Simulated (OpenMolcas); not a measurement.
# C3H8Si (SMILES CC(C)[SiH]): a chain of runs, part 3 of 4

OpenMolcas 26.06.

### Step 5. The energy along one coordinate at SC-NEVPT2(2,2)/ANO-RCC-VDZP (DKH2, RICD fitting, pt2 variant SC-NEVPT2) (run 4)

step4.inp

```
>>> EXPORT MOLCAS_PRINT=2
>>> COPY $CurrDir/step2.RasOrb $Project.RasOrb
>>> ForEach K in (1, 2, 3, 4, 5, 6, 7, 8, 9)
&gateway
coord
$CurrDir/point$K.xyz
basis
ANO-RCC-VDZP
group
NoSym
ricd
&seward
&rasscf
fileorb
$Project.RasOrb
spin
1
nactel
2 0 0
inactive
19
ras2
2
orblisting
Nothing
&caspt2
sc-nevpt2
frozen
8
>>> EndDo
```

The run is started by

```bash
$ export MOLCAS_MEM=1860
$ pymolcas step4.inp > step4.log
```

The log of the run:

```text
--- Start Module: gateway ---

                                              &GATEWAY

                       available to each process: 1.9 GB of memory, 1 thread

++    Symmetry information:
      ---------------------

                    Character Table for C1

                             E
                    a        1  x, y, xy, Rz, z, xz, Ry, yz, Rx, I
--

++    Basis set information:
      ----------------------

      Basis set label: C.ANO-RCC...3S2P1D.

      Electronic valence basis set:
      ------------------
      Associated Effective Charge   6.000000 au
      Associated Actual Charge      6.000000 au
      Nuclear Model: Point charge

      Shell  nPrim  nBasis  Cartesian Spherical Contaminant
         s      14       3        X
         p       9       2        X
         d       4       1                 X

      Basis set label: SI.ANO-RCC...4S3P1D.

      Electronic valence basis set:
      ------------------
      Associated Effective Charge  14.000000 au
      Associated Actual Charge     14.000000 au
      Nuclear Model: Point charge

      Shell  nPrim  nBasis  Cartesian Spherical Contaminant
         s      17       4        X
         p      12       3        X
         d       5       1                 X

      Basis set label: H.ANO-RCC...2S1P.

      Electronic valence basis set:
      ------------------
      Associated Effective Charge   1.000000 au
      Associated Actual Charge      1.000000 au
      Nuclear Model: Point charge

      Shell  nPrim  nBasis  Cartesian Spherical Contaminant
         s       8       2        X
         p       4       1        X
--

++    Molecular structure info:
      -------------------------

                    ************************************************
                    **** Cartesian Coordinates / bohr, angstrom ****
                    ************************************************

     Center  Label                x              y              z                     x              y              z
        1      C1              -0.589528       1.691335      -2.181553             -0.311965       0.895016      -1.154428
        2      C2               0.073199      -0.847134      -1.042804              0.038735      -0.448284      -0.551828
        3      C3               1.381456      -0.698224       1.535350              0.731035      -0.369484       0.812472
[... 8 lines of this table left out ...]
       12      H12             -3.654097      -0.568021       1.843186             -1.933665      -0.300584       0.975372

                    ***************************************
                    *    InterNuclear Distances / bohr    *
                    ***************************************

               1 C1            2 C2            3 C3            4 SI4           5 H5            6 H6
    1 C1       0.000000
    2 C2       2.860032        0.000000
    3 C3       4.838402        2.894924        0.000000
    4 SI4      5.669845        3.589835        4.369390        0.000000
[... 7 lines of this table left out ...]
   12 H12      5.540288        4.722243        5.046634        2.889963        6.294053        4.740557

               7 H7            8 H8            9 H9           10 H10          11 H11          12 H12
    7 H7       0.000000
    8 H8       4.775788        0.000000
    9 H9       5.253069        5.654726        0.000000
   10 H10      7.437298        5.439341        3.327979        0.000000
   11 H11      6.360778        4.456236        3.397566        3.279945        0.000000
   12 H12      7.363893        6.566041        5.288374        4.465546        7.018761        0.000000

                    *******************************************
                    *    InterNuclear Distances / angstrom    *
                    *******************************************

               1 C1            2 C2            3 C3            4 SI4           5 H5            6 H6
    1 C1       0.000000
    2 C2       1.513464        0.000000
    3 C3       2.560372        1.531928        0.000000
    4 SI4      3.000353        1.899659        2.312182        0.000000
[... 7 lines of this table left out ...]
   12 H12      2.931794        2.498903        2.670564        1.529303        3.330670        2.508595

               7 H7            8 H8            9 H9           10 H10          11 H11          12 H12
    7 H7       0.000000
    8 H8       2.527238        0.000000
    9 H9       2.779804        2.992352        0.000000
   10 H10      3.935648        2.878375        1.761090        0.000000
   11 H11      3.365979        2.358139        1.797914        1.735672        0.000000
   12 H12      3.896804        3.474599        2.798487        2.363065        3.714168        0.000000

                    **************************************
                    *    Valence Bond Angles / degree    *
                    **************************************
                          Atom centers                 Phi
                      2 C2       1 C1       5 H5       111.12
                      2 C2       1 C1       6 H6       110.66
                      2 C2       1 C1       7 H7       112.00
                      5 H5       1 C1       6 H6       107.45
                      5 H5       1 C1       7 H7       107.32
[... 155 lines left out ...]
                                         RASSCF iterations: Energy and convergence statistics
[... 22 lines left out ...]
      conf/sym  11     Coeff  Weight
[... 24 lines left out ...]
      Final state energy(ies):
[... 93 lines left out ...]
      Spin density orbitals for root   1 are written to the SPDORB.1 file
[... 93 lines left out ...]
      Reference energy:        -407.8188164870
[... 16 lines left out ...]
      Total energy:            -408.3444177106
[... 311 lines left out ...]
      Convergence after 11 iterations
[... 16 lines left out ...]
      Natural orbitals and occupation numbers for root  1
[... 23 lines left out ...]
::    RASSCF root number  1 Total energy:   -407.82994873
[... 102 lines left out ...]
 ###    WARNING: User changed nr of frozen orbitals.                         ###
[... 84 lines left out ...]
      Total energy:            -408.3551042402
[... 15 lines left out ...]
      Reference weight:           0.83222
[... 317 lines left out ...]
      Note: transformation to natural orbitals
[... 12 lines left out ...]
      *                                                    Final results                                                     *
[... 20 lines left out ...]
      Von Neumann Entropy (Root   1) =  0.09687
[... 147 lines left out ...]
      Imaginary shift                            0.00
[... 40 lines left out ...]
      Reference weight:           0.83175
[... 27 lines left out ...]
::    SC-NEVPT2 Root  1     Total energy:   -408.35030490
[... 306 lines left out ...]
      printout of CI-coefficients larger than  0.05 for root  1
[... 12 lines left out ...]
++    Final optimization conditions:
[... 46 lines left out ...]
      Dipole Moment (debye):
[... 136 lines left out ...]
 Compute H0 matrices for state    1
[... 29 lines left out ...]
  FINAL SC-NEVPT2 RESULT:
[... 237 lines left out ...]
      Nuclear repulsion energy =  158.41408018
[... 90 lines left out ...]
      energy=    -407.773462
[... 15 lines left out ...]
      RASSCF energy for state  1                   -407.77346164
[... 102 lines left out ...]
      Natural orbitals for root   1 are written to the RASORB.1 file
[... 92 lines left out ...]
  FINAL PC-NEVPT2 RESULT:
[... 15 lines left out ...]
      Reference energy:        -407.7734616445
[... 301 lines left out ...]
                                         RASSCF iterations: Energy and convergence statistics
[... 22 lines left out ...]
      conf/sym  11     Coeff  Weight
[... 24 lines left out ...]
      Final state energy(ies):
[... 93 lines left out ...]
      Spin density orbitals for root   1 are written to the SPDORB.1 file
[... 93 lines left out ...]
      Reference energy:        -407.7358353698
[... 16 lines left out ...]
      Total energy:            -408.2549209241
[... 308 lines left out ...]
      Convergence after 10 iterations
[... 16 lines left out ...]
      Natural orbitals and occupation numbers for root  1
[... 23 lines left out ...]
::    RASSCF root number  1 Total energy:   -407.70332227
[... 100 lines left out ...]
 ###    WARNING: User changed nr of frozen orbitals.                         ###
[... 84 lines left out ...]
      Total energy:            -408.2198992136
[... 15 lines left out ...]
      Reference weight:           0.83143
[... 314 lines left out ...]
      Note: transformation to natural orbitals
[... 12 lines left out ...]
      *                                                    Final results                                                     *
[... 20 lines left out ...]
      Von Neumann Entropy (Root   1) =  0.81896
[... 145 lines left out ...]
      Imaginary shift                            0.00
[... 40 lines left out ...]
      Reference weight:           0.83215
[... 27 lines left out ...]
::    SC-NEVPT2 Root  1     Total energy:   -408.19424850
[... 303 lines left out ...]
      printout of CI-coefficients larger than  0.05 for root  1
[... 12 lines left out ...]
++    Final optimization conditions:
[... 46 lines left out ...]
      Dipole Moment (debye):
[... 11 lines left out ...]
      LoProp population analysis for root number:  1
      -----------------------------------------------

++    LoProp analysis:
      ----------------

++    Static properties:
      ------------------

      LoProp Charges per center

                   C1       C2       C3       SI4      H5       H6       H7       H8       H9       H10
      Nuclear      6.0000   6.0000   6.0000  14.0000   1.0000   1.0000   1.0000   1.0000   1.0000   1.0000
      Electronic  -6.1832  -6.2824  -6.2411 -13.7177  -1.0069  -0.9100  -0.9137  -0.9076  -0.8862  -0.9150

      Total       -0.1832  -0.2824  -0.2411   0.2823  -0.0069   0.0900   0.0863   0.0924   0.1138   0.0850

                   H11      H12
      Nuclear      1.0000   1.0000
      Electronic  -0.8854  -1.1508

      Total        0.1146  -0.1508
--

      Natural Bond Order analysis for root number:  1

++    Natural Bond Order analysis
      ---------------------------
      Based on LoProp computed density
      -------------------------------------------------------------------------------------
      Atom A       Atom B       Bond Order
      -------------------------------------------------------------------------------------
      NBO located      0.998 non-bonded electrons on atom C1
      NBO located      1.000 non-bonded electrons on atom C2
      NBO located      0.997 non-bonded electrons on atom C3
      NBO located      0.995 non-bonded electrons on atom SI4
      NBO located      1.000 non-bonded electrons on atom SI4
      NBO located      0.999 non-bonded electrons on atom SI4
      NBO located      0.999 non-bonded electrons on atom SI4
      NBO located      0.999 non-bonded electrons on atom SI4
      The remaining   15.476 electrons are to be considered as diffuse
--

--

      Average orbitals are written to the RASORB file
      Natural orbitals for root   1 are written to the RASORB.1 file
      Spin density orbitals for root   1 are written to the SPDORB.1 file

--- Stop Module: rasscf /rc=_RC_ALL_IS_WELL_ ---
--- Module rasscf spent 4 seconds ---

--- Start Module: caspt2 ---

                                              &CASPT2

                       available to each process: 1.9 GB of memory, 1 thread

 ###############################################################################
 ###    WARNING: User changed nr of frozen orbitals.                         ###
 ###############################################################################

++    Wave function specifications:
      -----------------------------

      Number of closed shell electrons          22
      Number of electrons in active shells       2
      Max number of holes in RAS1 space          0
      Max number of electrons in RAS3 space      0
      Number of inactive orbitals               11
      Number of active orbitals                  2
      Number of secondary orbitals              79
      Spin quantum number                      0.0
      State symmetry                             1
      Number of CSFs                             3
      Number of CASSCF root(s) available         1
      NEVPT2 state passed to geometry opt.       1
      A file JOBMIX will be created
      This is a CASSCF or RASSCF reference function
--

++    Orbital specifications:
      -----------------------

      Symmetry species                           1
                                                 a
      Frozen orbitals                            8
      Inactive orbitals                         11
      Active orbitals                            2
      Secondary orbitals                        79
      Deleted orbitals                           0
      Number of basis functions                100
--

++    NEVPT2 specifications:
      ----------------------

      Type of calculation                        SS-NEVPT2
      Internal contraction for energies          partially and strongly contracted
                                                 (PC-NEVPT2 and SC-NEVPT2)
      Denominator threshold for SC-NEVPT2        1.00E-09
      Fock operator                              state-specific
      0th-order Hamiltonian                      DYALL
      IPEA shift                                 0.00
      Real shift                                 0.00
      Imaginary shift                            0.00
      The input orbitals will be transformed to quasi-canonical
--

--------------------------------------------------------------------------------
 Estimated memory requirements:
  POLY3 :                   250070
  RHS:                      700976
  SIGMA :                   667120
  PRPCTL:                        0
 Available workspace:    232483062

++ NEVPT2 computation for group   1

********************************************************************************
 Multi-State initialization phase begins for group   1
--------------------------------------------------------------------------------
********************************************************************************
 Compute H0 matrices for state    1
--------------------------------------------------------------------------------
--------------------------------------------------------------------------------
 H0 matrices have been computed.

********************************************************************************
  NEVPT2 EQUATION SOLUTION
--------------------------------------------------------------------------------

  Total nr of NEVPT2 parameters:
   Before reduction:      554921
   After  reduction:      541317

 Variance of |WF0>:       1.5455437830
-----------------------------------------------------------------------------------------------------------------------------

  FINAL PC-NEVPT2 RESULT:

      Reference energy:        -407.6700675129
      E2 (Non-variational):      -0.5119391023
      E2 (Variational):          -0.5119391023
      Total energy:            -408.1820066151
      Residual norm:              0.0000000000
      Reference weight:           0.83293

      Contributions to the PC-NEVPT2 correlation energy
      Active & Virtual Only:         -0.0001827727
      One Inactive Excited:          -0.0391075035
      Two Inactive Excited:          -0.4726488261

  FINAL SC-NEVPT2 RESULT:

      Reference energy:        -407.6700675129
      E2 (Non-variational):      -0.5118992147
      E2 (Variational):          -0.5118992147
      Total energy:            -408.1819667276
      Residual norm:              0.0000000000
      Reference weight:           0.83300

      Contributions to the SC-NEVPT2 correlation energy
      Active & Virtual only:         -0.0001828159
      One Inactive Excited:          -0.0390696677
      Two Inactive Excited:          -0.4726467311

   (Skip denominator check etc. with SC-NEVPT2 wavefunction)

   (Skipping property calculation,
    use PROP keyword to activate)
--

  Total SC-NEVPT2 energies:
::    SC-NEVPT2 Root  1     Total energy:   -408.18196673

  A NEW JOBIPH FILE NAMED 'JOBMIX' IS PREPARED.
********************************************************************************
--- Stop Module: caspt2 /rc=_RC_ALL_IS_WELL_ ---
--- Module caspt2 spent 1 second ---

>>> END FOREACH

.##################.
.# Happy landing! #.
.##################.

    Timing: Wall=102.79 User=95.83 System=5.65
```

Run time: 1.7 min. Hardware: 1 thread of Intel Xeon Platinum 8259CL at 2.50GHz (Skylake/Cascade Lake), shared host; peak memory 0.085 GiB.

The scan, from its lowest point:

| H5–C1 (Å) | energy (kJ/mol) |
| --- | --- |
| 0.983 | 28.0 |
| 1.093 | 0.0 |
| 1.202 | 12.5 |
| 1.366 | 66.5 |
| 1.584 | 157.8 |
| 1.857 | 262.9 |
| 2.185 | 355.1 |
| 2.622 | 422.2 |
| 3.278 | 454.5 |

[end of part 3 of 4]
